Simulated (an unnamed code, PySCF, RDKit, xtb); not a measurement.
**C2H4ClFSi: from the formula to a structure**

Only the formula C2H4ClFSi is given. Aim: find the structure of lowest free energy at 298.15 K, then its properties.

Plan: many cheap relaxations first (GFN2-xTB), then density-functional screening, relaxation at PBE0-D3(BJ)/def2-SVP, vibrations and a final energy. The numbers are computed, not measured.

4 further runs of the same task are left out: 4 set aside as unsound or not needed.

### Step 1. Candidates

All bonding patterns within simple valence rules are listed by program: one Lewis structure each, at most two rings and one unusual centre or charged pair. O–O, O–halogen and N–halogen bonds and N–N–N chains are not drawn. That gives 104 candidates.

c005 F[C@H]([SiH])CCl; c020 [CH2+][Si@H-](F)=CCl; c072 F/C(Cl)=C\[SiH3]; c085 C[C@H](F)[Si]Cl; c097 C/[Si](F)=C/Cl; c100 F/C(Cl)=C/[SiH3]; c107 FCC[Si]Cl (triplet); c112 F[SiH2][C]CCl; c134 F[Si]CCCl; c136 F[C@H]([SiH3])[C]Cl (triplet); c142 FC/C=[SiH]\Cl; c169 F[C@H]([SiH])CCl (triplet); c180 F[Si]1(Cl)CC1; c200 C[C@H](Cl)[Si]F; c201 F[C@H](Cl)C[SiH]; c222 C[Si@H-](F)=[C+]Cl; c230 F[C@H](Cl)[C][SiH3] (triplet); c231 FCC(=[SiH2])Cl; c232 C=C[Si@H](F)Cl; c251 C/[Si](Cl)=C/F; c272 C/[Si](Cl)=C\F; c277 F[Si@@H]1C[C@@H]1Cl; c280 C/C(F)=[SiH]\Cl; c291 [CH+]=[Si@H-](F)CCl; c305 F/C=[SiH]/CCl; c311 [CH][C@H](F)[SiH2]Cl (triplet); c317 C=[Si](F)CCl; c318 FC/[SiH]=C\Cl; c342 F/C=C(/[SiH3])Cl; c357 F[C@H]1C[Si@@H]1Cl; c358 C[C+]=[Si@H-](F)Cl; c368 [CH][C@](F)([SiH3])Cl (triplet); c370 F[C]C[SiH2]Cl (triplet); c371 F/C=C(\[SiH3])Cl; c378 C/C(Cl)=[SiH]/F; c399 C=C(Cl)[SiH2]F; c407 C=[SiH][C@H](F)Cl; c410 F/[SiH]=C\CCl; c428 F/C=C/[SiH2]Cl; c436 FC[SiH2][C]Cl; and 64 more.

Candidates are built by distance geometry, with a force field where one applies, in up to four conformers (letters a to d). 6 starts with atoms placed at random are added, to find patterns that the rules miss.

### Step 2. Search with GFN2-xTB

All 153 starts are relaxed the same way. One of them, c645a (enumerated, embedded by distance geometry and MMFF94), in full:

start.xyz reads:

```xyz
9
c645a
C     -0.894667     0.250867    -1.156191
C     -1.375819    -0.207501     0.211028
Cl    -2.065996     1.149530     1.143455
F      0.676255    -2.126349     0.602336
Si     0.029301    -0.868704     1.320834
H     -0.499597    -0.606286    -1.734491
H     -1.734120     0.599813    -1.689727
H     -0.166436     1.040202    -1.124238
H     -2.123824    -0.964159     0.103614
```

On the command line:

```bash
$ xtb start.xyz --gfn 2 --opt --uhf 2
```

Standard output, cut to the lines that bear on the results:

```text
* xtb version 6.7.1
[...]
          :  # basis functions                  36          :
[...]
          :  # electrons                        30          :
[...]
          :  Hamiltonian                  GFN2-xTB          :
[...]
          :  net charge                          0          :
          :  unpaired electrons                  2          :
[...]
   *** convergence criteria satisfied after 13 iterations ***
[...]
   *** GEOMETRY OPTIMIZATION CONVERGED AFTER 9 ITERATIONS ***
[...]
   *** convergence criteria satisfied after 3 iterations ***
[...]
         ::                     SUMMARY                     ::
         :::::::::::::::::::::::::::::::::::::::::::::::::::::
         :: total energy             -17.248133137553 Eh    ::
         :: gradient norm              0.000271046846 Eh/a0 ::
         :: HOMO-LUMO gap              2.456139894415 eV    ::
         ::.................................................::
         :: SCC energy               -17.349868272454 Eh    ::
         :: -> isotropic ES            0.018810408730 Eh    ::
         :: -> anisotropic ES         -0.000834751525 Eh    ::
         :: -> anisotropic XC         -0.000118149138 Eh    ::
         :: -> dispersion             -0.005914040668 Eh    ::
         :: repulsion energy           0.101735134901 Eh    ::
         :: add. restraining           0.000000000000 Eh    ::
         :: total charge               0.000000000000 e     ::
         :::::::::::::::::::::::::::::::::::::::::::::::::::::
[...]
        16        1.0000           -0.2611104              -7.1052 (HOMO)
        17                         -0.1708489              -4.6490 (LUMO)
[...]
     #   Z          covCN         q      C6AA      α(0)
     1   6          3.798    -0.111    22.624     6.773
     2   6          3.651     0.017    20.597     6.518
     3  17          0.987    -0.202   105.531    15.716
     4   9          0.704    -0.291    12.229     4.129
     5  14          1.645     0.365   187.080    29.088
     6   1          0.925     0.059     2.206     2.323
     7   1          0.925     0.057     2.230     2.335
     8   1          0.925     0.056     2.246     2.344
     9   1          0.925     0.049     2.328     2.386
[...]
     #   Z sym  total        # sym  WBO       # sym  WBO       # sym  WBO
 ---------------------------------------------------------------------------
     1   6      3.991 --     2      1.043     8      0.987     6      0.981
                             7      0.969
     2   6      3.832 --     1      1.043     9      0.986     3      0.982
                             5      0.735
     3  17      1.055 --     2      0.982
     4   9      1.162 --     5      1.072
     5  14      1.845 --     4      1.072     2      0.735
     6   1      0.996 --     1      0.981
     7   1      0.996 --     1      0.969
     8   1      0.997 --     1      0.987
     9   1      0.997 --     2      0.986
 ---------------------------------------------------------------------------
[...]
molecular dipole:
                 x           y           z       tot (Debye)
 q only:        0.273       0.116       0.039
   full:       -0.237       0.243      -0.331       1.205
molecular quadrupole (traceless):
[...]
          | TOTAL ENERGY              -17.248133137553 Eh   |
          | GRADIENT NORM               0.000271046846 Eh/α |
          | HOMO-LUMO GAP               2.456139894415 eV   |
           -------------------------------------------------
[...]
```

### Step 3. Distinct minima at GFN2-xTB

153 of the 153 relaxations converged; 30 ended on a minimum already found. 123 distinct structures remain, the lowest 22 here:

| label | start | SMILES after | spin | energy (kcal/mol) | note |
| --- | --- | --- | --- | --- | --- |
| c919b | drawn | C=C[Si@H](F)Cl | singlet | 0.0 | bonds changed |
| c919a | drawn | C=C[Si@H](F)Cl | singlet | 0.1 | bonds changed |
| c232a | drawn | C=C[Si@H](F)Cl | singlet | 0.2 |  |
| c564a | drawn | F[SiH2]/C=C\Cl | singlet | 18.9 |  |
| c601a | drawn | F[SiH2]/C=C/Cl | singlet | 18.9 |  |
| c945a | drawn | C/C=[Si](/F)Cl | singlet | 19.0 |  |
| c521a | drawn | C/C=[Si](\F)Cl | singlet | 19.2 |  |
| c399a | drawn | C=C(Cl)[SiH2]F | singlet | 20.1 |  |
| c902a | drawn | F[Si]1(Cl)CC1 | singlet | 20.3 | bonds changed |
| c509b | drawn | C=C(Cl)[SiH2]F | singlet | 21.1 | bonds changed |
| c488a | drawn | C#C.F[SiH2]Cl | singlet | 27.1 | fell apart |
| c067 | random | C#C.F[SiH2]Cl | singlet | 27.1 | fell apart |
| c180a | drawn | [CH2][CH2].[F][Si][Cl] ‡ | singlet | 32.2 | fell apart |
| c478b | drawn | F/C=C/[SiH2]Cl | singlet | 32.5 | bonds changed |
| c689a | drawn | F/C=C\[SiH2]Cl | singlet | 32.7 |  |
| c428a | drawn | F/C=C/[SiH2]Cl | singlet | 33.2 |  |
| c478a | drawn | F/C=C/[SiH2]Cl | singlet | 33.5 | bonds changed |
| c837b | drawn | C=C(F)[SiH2]Cl | singlet | 34.8 | bonds changed |
| c200a | drawn | C[C@H](Cl)[Si]F | singlet | 35.7 |  |
| c134b | drawn | F[Si]CCCl | singlet | 36.3 |  |
| c134a | drawn | F[Si]CCCl | singlet | 36.5 |  |
| c291b | drawn | F/[SiH]=C/CCl | singlet | 39.5 | bonds changed |

‡ marks the bonded skeleton alone, with all bonds drawn single: no Lewis structure was assigned that passes a check against the bond lengths.

GFN2-xTB has no spin polarisation, so it can't rank spin states and is rough for open shells.

### Step 4. Second filter: single points

A choice of the minima (the low ones first, few conformers of a pattern, up to a cap) and the lowest that fell apart get a single point at r2SCAN-D4/def2-SVP on the tight-binding geometry, and one at HF/STO-3G for comparison. The lowest singlets are also tried as triplets at the same geometry (label ending in t). Within 30 kcal/mol but not screened, among others: c232a. The first, c919b:

input.yaml reads:

```yaml
crystal:
  periodic: [false, false, false]
  atoms:
    - {symbol: C, position_ang: [0.650508, 1.312364, -1.160197]}
    - {symbol: C, position_ang: [1.923136, 1.425397, -0.806271]}
    - {symbol: Cl, position_ang: [-0.207352, 3.725252, 0.778033]}
    - {symbol: F, position_ang: [-1.777377, 2.686667, -1.451376]}
    - {symbol: Si, position_ang: [-0.795572, 2.138914, -0.293854]}
    - {symbol: H, position_ang: [0.407267, 0.689632, -2.013585]}
    - {symbol: H, position_ang: [2.227461, 2.031524, 0.030885]}
    - {symbol: H, position_ang: [2.717073, 0.927622, -1.340876]}
    - {symbol: H, position_ang: [-1.640394, 1.253123, 0.485423]}
basis:
  gaussian:
    orbitals: def2-SVP
hamiltonian:
  xc: r2scan
  dispersion: d4
scf:
  lower_state_search: off
```

On the command line:

```bash
$ dft run input.yaml --threads 2 --pin off --max-ram 4350MiB --events-out events.jsonl --progress --plain --runs-dir runs
```

Standard output, cut to the lines that bear on the results:

```text
Warning: RAYON_NUM_THREADS=2 ignored (pool sized by the plan → 2); use --threads N
Functional definition: r2SCAN
  name "r2SCAN"
[...]
1087 factors; their error is unknown
[...]
mean field -25244.61871522 eV, -927.7226263670 hartree, gradient 6.2e-6 eV, S^2 0.000000; 0 other end points of the search recorded, 0 dependent functions left out
reference -25244.61872375 eV, -927.7226266806 hartree; 28, 28 occupied and 70, 70 virtual orbitals, 1087 factors
Total energy: -25244.67072554 eV, -927.7245377112 hartree
Checks for a lower state left out: stability, starts, cluster_reference, orbital_swaps, neighbouring_geometries, increment
```

Wall time 1.3 s (2 threads of Arm Neoverse V2, shared host).

Relative energies in kcal/mol, each column from its lowest structure that stays in one piece:

| label | SMILES | spin | GFN2-xTB | HF/STO-3G | r2SCAN-D4/def2-SVP |
| --- | --- | --- | --- | --- | --- |
| c919a | C=C[Si@H](F)Cl | singlet | 0.1 | 0.0 | 0.0 |
| c919b | C=C[Si@H](F)Cl | singlet | 0.0 | 0.4 | 0.2 |
| c902a | F[Si]1(Cl)CC1 | singlet | 20.3 | 12.2 | 13.1 |
| c521a | C/C=[Si](\F)Cl | singlet | 19.2 | 45.6 | 27.5 |
| c945a | C/C=[Si](/F)Cl | singlet | 19.0 | 45.8 | 27.8 |
| c564a | F[SiH2]/C=C\Cl | singlet | 18.9 | 37.1 | 36.4 |
| c601a | F[SiH2]/C=C/Cl | singlet | 18.9 | 36.4 | 36.4 |
| c399a | C=C(Cl)[SiH2]F | singlet | 20.1 | 36.3 | 37.1 |
| c509b | C=C(Cl)[SiH2]F | singlet | 21.1 | 37.2 | 38.4 |
| c488a | C#C.F[SiH2]Cl | singlet | 27.1 | 61.5 | 53.8 |
| c919at | C=C[Si@H](F)Cl | triplet | – | – | 94.5 |
| c902at | F[Si]1(Cl)CC1 | triplet | – | – | 132.3 |

Measured from c919a, GFN2-xTB misplaces c564a by 18 kcal/mol against r2SCAN-D4/def2-SVP, so minima dropped on its energies alone could hide the lowest isomer.

### Step 5. Third filter: density-functional geometries

3 candidates are relaxed at PBE0-D3(BJ)/def2-SVP (chosen among the lowest in one piece). The first, c919a:

input.yaml reads:

```yaml
basis:
  gaussian:
    orbitals: def2-SVP
crystal:
  periodic: [false, false, false]
  atoms:
    - symbol: C
      position_ang: [-0.210797, -0.055675, -1.151104]
    - symbol: C
      position_ang: [-0.284533, 1.009434, -1.937791]
    - symbol: Cl
      position_ang: [0.253097, -3.201416, -1.507128]
    - symbol: F
      position_ang: [1.926041, -1.107528, -2.656138]
    - symbol: Si
      position_ang: [1.097636, -1.393027, -1.302638]
    - symbol: H
      position_ang: [-0.952517, -0.172126, -0.369434]
    - symbol: H
      position_ang: [-1.054335, 1.756561, -1.827242]
    - symbol: H
      position_ang: [0.426060, 1.174820, -2.731291]
    - symbol: H
      position_ang: [2.109783, -1.394525, -0.262589]
hamiltonian:
  xc: {name: PBE0}
  dispersion: d3bj
scf:
  lower_state_search: "off"
relax:
  f_tol: 0.003
```

On the command line:

```bash
$ dft run input.yaml --threads 2 --pin off --max-ram 4350MiB --events-out events.jsonl --progress --plain --runs-dir runs
```

Standard output, cut to the lines that bear on the results:

```text
Warning: RAYON_NUM_THREADS=2 ignored (pool sized by the plan → 2); use --threads N
[...]
Functional definition: PBE0
  name "PBE0"
[...]
1030 factors; integrals over basis functions are off by at most 4.0e-4 eV
[...]
mean field -25235.94578504 eV, -927.4039020619 hartree, gradient 4.2e-6 eV, S^2 0.000000; 0 other end points of the search recorded, 0 dependent functions left out
[...]
reference -25235.94580949 eV, -927.4039029602 hartree; 28, 28 occupied and 70, 70 virtual orbitals, 1030 factors
relax step   1: F+E_penalty+E_count = -25236.13181749 eV  Δ(F+E_penalty+E_count) = +0.000e0 eV  max|allowed force component| = 1.411e0 eV/Å  Δτ_max = 0.0000 Å  (14 SCF iters, accepted)
[...]
relax step   3: F+E_penalty+E_count = -25236.21861689 eV  Δ(F+E_penalty+E_count) = -2.499e-3 eV  max|allowed force component| = 1.419e-1 eV/Å  Δτ_max = 0.0342 Å  (21 SCF iters, accepted)
[...]
Atom 0 at    -0.192207    -0.053400    -1.108473 Å, force    -0.001290     0.001829     0.001727 eV/Å
Atom 1 at    -0.287177     0.973894    -1.960919 Å, force    -0.000185    -0.000615    -0.001060 eV/Å
Atom 2 at     0.232344    -3.195329    -1.579403 Å, force     0.000598     0.000814     0.000092 eV/Å
Atom 3 at     1.943960    -0.992540    -2.654502 Å, force    -0.000850    -0.000287     0.001538 eV/Å
Atom 4 at     1.104510    -1.350846    -1.314221 Å, force     0.002507    -0.002522    -0.002075 eV/Å
Atom 5 at    -0.902129    -0.128455    -0.275236 Å, force     0.000420     0.000393    -0.000900 eV/Å
Atom 6 at    -1.054138     1.748501    -1.853093 Å, force    -0.000718     0.001281    -0.000403 eV/Å
Atom 7 at     0.399534     1.079448    -2.807607 Å, force     0.000309    -0.001496     0.002313 eV/Å
Atom 8 at     2.065739    -1.464756    -0.191901 Å, force    -0.000792     0.000605    -0.001232 eV/Å
Dipole moment:    -0.165203     0.349520     0.229371 e Å
Checks for a lower state left out: stability, starts, cluster_reference, orbital_swaps, neighbouring_geometries, increment
```

Wall time 14 s (2 threads of Arm Neoverse V2, shared host).

Energy change by step (eV): 0.0000, -0.0843, -0.0868, -0.0902, -0.0913, -0.0922, -0.0923, -0.0924, -0.0924.

After the run. Bond lengths: C1–C2 1.338 Å, C1–Si5 1.846 Å, Cl3–Si5 2.057 Å, F4–Si5 1.622 Å, C1–H6 1.097 Å, C2–H7 1.095 Å, C2–H8 1.095 Å, Si5–H9 1.482 Å. Some angles: C2–C1–Si5 121.2°, C1–Si5–Cl3 110.3°, C1–Si5–F4 107.5°, Cl3–Si5–F4 108.1°, C1–C2–H7 122.0°, C1–C2–H8 121.5°, C2–C1–H6 119.4°, Si5–C1–H6 119.4°, C1–Si5–H9 115.2°, Cl3–Si5–H9 107.7°.

### Step 6. Ranking at PBE0-D3(BJ)/def2-SVP

| label | spin | r2SCAN-D4/def2-SVP (kcal/mol) | PBE0-D3(BJ)/def2-SVP, relaxed (kcal/mol) | time |
| --- | --- | --- | --- | --- |
| c919b | singlet | 0.2 | 0.0 | 15 s |
| c919a | singlet | 0.0 | 0.2 | 14 s |
| c902a | singlet | 13.1 | 11.5 | 13 s |

c919b: Bond lengths: C1–C2 1.338 Å, C1–Si5 1.848 Å, Cl3–Si5 2.058 Å, F4–Si5 1.621 Å, C1–H6 1.098 Å, C2–H7 1.095 Å, C2–H8 1.095 Å, Si5–H9 1.482 Å. Some angles: C2–C1–Si5 123.9°, C1–Si5–Cl3 109.7°, C1–Si5–F4 109.5°, Cl3–Si5–F4 107.9°, C1–C2–H7 121.5°, C1–C2–H8 121.9°, C2–C1–H6 118.7°, Si5–C1–H6 117.4°, C1–Si5–H9 114.2°, Cl3–Si5–H9 108.8°.

c919a: Bond lengths: C1–C2 1.338 Å, C1–Si5 1.846 Å, Cl3–Si5 2.057 Å, F4–Si5 1.622 Å, C1–H6 1.097 Å, C2–H7 1.095 Å, C2–H8 1.095 Å, Si5–H9 1.482 Å. Some angles: C2–C1–Si5 121.2°, C1–Si5–Cl3 110.3°, C1–Si5–F4 107.5°, Cl3–Si5–F4 108.1°, C1–C2–H7 122.0°, C1–C2–H8 121.5°, C2–C1–H6 119.4°, Si5–C1–H6 119.4°, C1–Si5–H9 115.2°, Cl3–Si5–H9 107.7°.

c902a: Bond lengths: C1–C2 1.595 Å, C1–Si5 1.816 Å, C2–Si5 1.816 Å, Cl3–Si5 2.040 Å, F4–Si5 1.615 Å, C1–H6 1.096 Å, C1–H7 1.096 Å, C2–H8 1.096 Å, C2–H9 1.096 Å. Some angles: C1–C2–Si5 63.9°, C2–C1–Si5 63.9°, C1–Si5–C2 52.1°, C1–Si5–Cl3 122.7°, C1–Si5–F4 120.7°, C2–Si5–Cl3 122.7°, C2–Si5–F4 120.7°, Cl3–Si5–F4 108.5°, C1–C2–H8 115.3°, C1–C2–H9 115.6°.

### Step 7. Harmonic analysis of the finalists

The lowest few in one piece go on as finalists. Harmonic vibrations at PBE0-D3(BJ)/def2-SVP test each finalist and give the zero-point energy and the thermal terms. The first, c919b:

input.yaml reads:

```yaml
crystal:
  periodic: [false, false, false]
  atoms:
    - {symbol: C, position_ang: [0.622117, 1.239061, -1.125519]}
    - {symbol: C, position_ang: [1.903543, 1.499350, -0.844211]}
    - {symbol: Cl, position_ang: [-0.104291, 3.561180, 0.946254]}
    - {symbol: F, position_ang: [-1.677310, 2.858589, -1.490741]}
    - {symbol: Si, position_ang: [-0.803232, 2.118472, -0.344263]}
    - {symbol: H, position_ang: [0.391071, 0.455516, -1.859918]}
    - {symbol: H, position_ang: [2.184627, 2.271790, -0.120206]}
    - {symbol: H, position_ang: [2.723472, 0.954878, -1.324616]}
    - {symbol: H, position_ang: [-1.735247, 1.231659, 0.391403]}
basis:
  gaussian: {orbitals: def2-SVP}
magnetization: {spin_polarized: false, initial_magnetization: 0}
hamiltonian: {xc: {name: PBE0}, dispersion: d3bj}
scf: {lower_state_search: "off"}
phonons: {}
```

On the command line:

```bash
$ dft run input.yaml --threads 2 --pin off --max-ram 4350MiB --events-out events.jsonl --progress --plain --runs-dir runs
```

Standard output, cut to the lines that bear on the results:

```text
Warning: RAYON_NUM_THREADS=2 ignored (pool sized by the plan → 2); use --threads N
[... 2 set-up lines as earlier in the session ...]
[...]
1033 factors; integrals over basis functions are off by at most 3.0e-4 eV
[...]
mean field -25236.03921647 eV, -927.4073356035 hartree, gradient 2.6e-6 eV, S^2 0.000000; 0 other end points of the search recorded, 0 dependent functions left out
[...]
reference -25236.03924086 eV, -927.4073365000 hartree; 28, 28 occupied and 70, 70 virtual orbitals, 1033 factors
[...]
1033 factors; integrals over basis functions are off by at most 3.0e-4 eV
mean field -25236.03899725 eV, -927.4073275473 hartree, gradient 1.3e-6 eV, S^2 0.000000; 0 other end points of the search recorded, 0 dependent functions left out
[...]
reference -25236.03902164 eV, -927.4073284435 hartree; 28, 28 occupied and 70, 70 virtual orbitals, 1033 factors
[...]
Atom 2 at    -0.104291     3.561180     0.946254 Å, force     0.000661     0.001541     0.001313 eV/Å
Atom 3 at    -1.677310     2.858589    -1.490741 Å, force     0.000404     0.000113    -0.001498 eV/Å
Atom 4 at    -0.803232     2.118472    -0.344263 Å, force    -0.001119     0.000263     0.002410 eV/Å
Atom 5 at     0.391071     0.455516    -1.859918 Å, force     0.000645     0.000484     0.000399 eV/Å
Atom 6 at     2.184627     2.271790    -0.120206 Å, force     0.000276     0.000834     0.000130 eV/Å
Atom 7 at     2.723472     0.954878    -1.324616 Å, force     0.001105     0.000739    -0.000960 eV/Å
Atom 8 at    -1.735247     1.231659     0.391403 Å, force    -0.001123    -0.000233     0.000195 eV/Å
Dipole moment:     0.274148    -0.375430    -0.026073 e Å
Vibrations: 85.53 157.22 224.13 266.01 380.60 527.65 563.20 696.66 821.16 844.81 923.08 1006.91 1016.00 1033.47 1273.91 1417.80 1691.23 2297.17 3148.28 3163.49 3251.09 cm⁻¹, zero-point energy 1.536747 eV
Checks for a lower state left out: stability, starts, cluster_reference, orbital_swaps, neighbouring_geometries, increment
```

Wall time 63 s (2 threads of Arm Neoverse V2, shared host).

### Step 8. Zero-point energy and free-energy terms

At 298.15 K and 1 atm, ideal gas, rigid rotor and harmonic oscillator:

| label | SMILES | spin | point group | lowest mode (cm⁻¹) | zero-point (kcal/mol) | G − E (kcal/mol) |
| --- | --- | --- | --- | --- | --- | --- |
| c919b | C=C[Si@H](F)Cl | singlet | C1 | 86 | 35.4 | 15.6 |
| c919a | C=C[Si@H](F)Cl | singlet | C1 | 85 | 35.4 | 15.6 |
| c902a | F[Si]1(Cl)CC1 | singlet | Cs | 169 | 36.5 | 17.6 |

Chiral structures get −RT ln 2 for their mirror image.

### Step 9. Last filter: a higher level

Each finalist gets a single point at CCSD(T)/def2-SVP + MP2/def2-TZVPP - MP2/def2-SVP.

c919b, CCSD(T)/def2-SVP:

Edit input.yaml of step 7 so:

```diff
@@ -13,6 +13,6 @@
 basis:
-  gaussian: {orbitals: def2-SVP}
-magnetization: {spin_polarized: false, initial_magnetization: 0}
-hamiltonian: {xc: {name: PBE0}, dispersion: d3bj}
-scf: {lower_state_search: "off"}
-phonons: {}
+  gaussian:
+    orbitals: def2-SVP
+correlation:
+  method: ccsd_t
+  frozen_orbitals: {Cl: 5, C: 1, F: 1, H: 0, Si: 5}
```

On the command line:

```bash
$ dft run input.yaml --threads 2 --pin off --max-ram 4350MiB --events-out events.jsonl --progress --plain --runs-dir runs
```

Standard output, cut to the lines that bear on the results:

```text
Warning: RAYON_NUM_THREADS=2 ignored (pool sized by the plan → 2); use --threads N
Functional definition: HF
  name "HF"
[...]
951 factors; integrals over basis functions are off by at most 1.1e-3 eV
[...]
mean field -25188.51373902 eV, -925.6608065211 hartree, gradient 2.4e-6 eV, S^2 0.000000; 0 other end points of the search recorded, 0 dependent functions left out
13 core orbitals not correlated: weight in the atoms' cores, before any rotation towards them, 1.000 or more for the frozen orbitals, at most 0.000 for the correlated occupied ones
reference -25188.51373902 eV, -925.6608065211 hartree; 15, 15 occupied and 70, 70 virtual orbitals, 951 factors
second order -18.32712620 eV of doubles, -0.00000000 eV of singles
cycle   1  -19.01884143 eV  change   -6.9e-1 eV  update   9.6e-2
[...]
cycle   9  -19.58510047 eV  change   -1.0e-5 eV  update   2.0e-5
perturbative correction -0.51957000 eV, -0.0190938453 hartree
Total energy: -25208.61840949 eV, -926.3996395336 hartree
```

Run time: 4.8 s. Hardware: 2 threads of Arm Neoverse V2, shared host.

[end of part 1 of 2]
